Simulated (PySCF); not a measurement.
# FeH₃⁻: triplet, from a T-shaped start

The task is one start of a wider search on FeH₃⁻: the triplet, built as T-shaped. It is relaxed, tested by its Hessian and followed downhill if it is a saddle.

Program: PySCF 2.14.0. Level of theory: PBE0, basis Fe def2-TZVPD, H def2-TZVPD, no relativity, density fitting. These are calculated values, not measurements.

## 1. The system as given

4 atoms, charge -1, spin multiplicity 3.

Bond lengths: Fe1–H2 1.480 Å, Fe1–H3 1.480 Å, Fe1–H4 1.480 Å. Angles: H2–Fe1–H3 88.0°, H2–Fe1–H4 88.0°, H3–Fe1–H4 176.0°.

Z-matrix (Å, degrees; charge -1 multiplicity 3):
```
Fe
H  1 1.4800
H  1 1.4800 2 88.00
H  1 1.4800 2 88.00 3 180.00
```

## 2. T-shaped start, triplet: relaxation

One driver script runs all steps and calls PySCF; scf.py shows how it sets up the SCF of each step. The optimiser is the driver's own. Before each start the driver seeks the lowest SCF state from one or more starting densities and follows internal instabilities, so scf.py alone need not reach the same state.

The program finds C2v symmetry in the start, which this walk keeps. The walk stops when the largest gradient is under 0.0003 Eh/bohr and the energy has settled too.

scf.py

```python
from pyscf import gto, scf, dft
mol = gto.M(atom='''
Fe     0.000000     0.000000    -0.027066
H      0.000000     0.000000     1.452934
H      1.479100    -0.000000     0.024634
H     -1.479100     0.000000     0.024634''',
    basis={'Fe': 'def2-TZVPD', 'H': 'def2-TZVPD'},
    charge=-1, spin=2)
mf = dft.UKS(mol, xc='PBE0')
mf.grids.atom_grid = (50, 194)
aux = {'Fe': 'def2-universal-JKFIT', 'H': 'def2-universal-JKFIT'}
mf = mf.density_fit(auxbasis=aux)
mf.kernel()
```

Energy and gradient, step by step:

```
step   energy (Eh)  change (kJ/mol)  largest symmetric gradient (Eh/bohr)
   0  -1265.197297             0.00                               0.04290
   1  -1265.205435           -21.37                               0.02437
   2  -1265.210984           -35.94                               0.00544
   3  -1265.211774           -38.01                               0.00449
   4  -1265.211940           -38.45                               0.00373
   5  -1265.212062           -38.77                               0.00227
   6  -1265.212145           -38.98                               0.00133
   7  -1265.212165           -39.04                               0.00030
   8  -1265.212166           -39.04                               0.00016
```

The walk needed 44 s of wall time on 2 threads, shared host.

It settles in C2v symmetry, 39.0 kJ/mol below the start, after 8 steps: Fe–H 1.545 Å, Fe–H 1.655 Å (×2); H–Fe–H 95.3° (×2), H–Fe–H 169.5°.

## 3. Vibrations and properties at this point

On the finer grid the gradient is checked again; gradients at displacements of ±0.01 bohr then give force constants and infrared intensities.

scf.py: that of step 2 with these lines changed.

```diff
@@ -3,4 +3,4 @@
-Fe     0.000000     0.000000    -0.027066
-H      0.000000     0.000000     1.452934
-H      1.479100    -0.000000     0.024634
-H     -1.479100     0.000000     0.024634''',
+Fe     0.000000     0.000000    -0.021308
+H     -0.000000    -0.000000     1.524102
+H      1.647650    -0.000000    -0.172813
+H     -1.647650     0.000000    -0.172813''',
@@ -10 +10 @@
-mf.grids.atom_grid = (50, 194)
+mf.grids.atom_grid = (75, 302)
```

The driver hands on the density of the step before, so the log starts near convergence.

Log of the central SCF (cycles and frontier levels):

```text
init E= -1265.21205896824
[... the frontier-level lines of each cycle are left out ...]
cycle= 1 E= -1265.21205896856  delta_E= -3.27e-10  |g|= 4.72e-05  |ddm|= 6.07e-05
cycle= 2 E= -1265.21205896325  delta_E= 5.31e-09  |g|= 0.000161  |ddm|= 0.000115
cycle= 3 E= -1265.21205896988  delta_E= -6.63e-09  |g|= 1.05e-05  |ddm|= 9.52e-05
cycle= 4 E= -1265.21205897153  delta_E= -1.65e-09  |g|= 8.72e-06  |ddm|= 0.000116
cycle= 5 E= -1265.21205897503  delta_E= -3.5e-09  |g|= 3.08e-06  |ddm|= 0.000485
cycle= 6 E= -1265.21205897512  delta_E= -8.75e-11  |g|= 1.44e-06  |ddm|= 6.26e-05
Extra cycle  E= -1265.21205897511  delta_E= 6.82e-12  |g|= 5.7e-06  |ddm|= 4.3e-06
converged SCF energy = -1265.21205897511  <S^2> = 2.1387192  2S+1 = 3.0910964
```

The whole step took 2 min.

Geometry: C2v; Fe–H 1.545 Å, Fe–H 1.655 Å (×2); H–Fe–H 95.3° (×2), H–Fe–H 169.5°.

Harmonic modes (main isotopes):

| symmetry | ω (cm⁻¹) | IR (km/mol) | μ (u) |
| --- | --- | --- | --- |
| b2 | 258 | 173 | 1.01 |
| b1 | 510 | 304 | 1.05 |
| a1 | 648 | 103 | 1.04 |
| b2 | 1395 | 986 | 1.05 |
| a1 | 1547 | 32.2 | 1.01 |
| a1 | 1627 | 87.0 | 1.02 |

All wavenumbers are real: a minimum.

Properties at this point:

* Dipole moment about the centre of mass: 1.99 D
* Highest occupied level: 0.27 eV
* Lowest empty level: 2.99 eV
* Rotational constants: 6.947, 3.081, 2.134 cm⁻¹
* Zero-point energy: 35.8 kJ/mol
* Principal polarisabilities: 45.8, 65.8, 69.8 bohr³
* Principal traceless quadrupole moments about the centre of mass: -12.43, 4.71, 7.72 D Å
* Entropy at 298.15 K and 1 bar (electronic part: spin only): 242.3 J/(mol K)
* Heat capacity Cp at 298.15 K: 50.5 J/(mol K)
* Enthalpy at 298.15 K above 0 K: 12.13 kJ/mol
* Rotational symmetry number: 2
* Spin squared ⟨S²⟩: 2.139

Charges (e) and bond orders:

```
atom  Mulliken  Löwdin  polar tensor  spin (Mulliken)  Mayer order to Fe1
 Fe1     -0.87   -0.31          0.07             2.36                   –
  H2     -0.06   -0.21         -0.15            -0.23                1.03
H3,4     -0.03   -0.24         -0.46            -0.06                0.83
```

Outer orbital energies (eV). α occupied: -55.52, -3.66, -2.78, -2.56, -2.37, -1.81, -0.95, -0.89; empty: 2.99, 4.00, 5.35, 5.56. β occupied: -52.78, -52.75, -52.02, -3.67, -2.00, -1.40, 0.10, 0.27; empty: 3.73, 4.00, 5.31, 5.44.

Mulliken populations on Fe1: s 7.28, p 12.81, d 6.78, f 0.00.

## 4. Outcome

| quantity | value |
| --- | --- |
| minimum | triplet, C2v |
| geometry | Fe–H 1.545 Å, Fe–H 1.655 Å (×2); H–Fe–H 95.3° (×2), H–Fe–H 169.5° |
| wavenumbers (cm⁻¹) | 258 (b2), 510 (b1), 648 (a1), 1395 (b2), 1547 (a1), 1627 (a1) |
| dipole moment (centre of mass) | 1.99 D |
| highest occupied, lowest empty level (either spin) | 0.27, 2.99 eV |
| polar-tensor charge of Fe1 | +0.07 e |
| zero-point energy | 35.8 kJ/mol |
| entropy at 298.15 K | 242.3 J/(mol K) |
| ⟨S²⟩ | 2.139 |

The molecule stays C2v, as typed, and the end point is a minimum. In the infrared the band at 1395 cm⁻¹ (b2, stretch) leads. Most of the spin sits on Fe1 (Mulliken spin 2.36, against 2 for the whole molecule). Only this shape and spin were tried, so other structures or states may lie lower. A highest occupied level above zero is common for anions with such functionals; it warns that the extra electron is poorly described. One determinant may miss the lowest occupation of an open d or f shell.

The search up to here took 3.5 min.
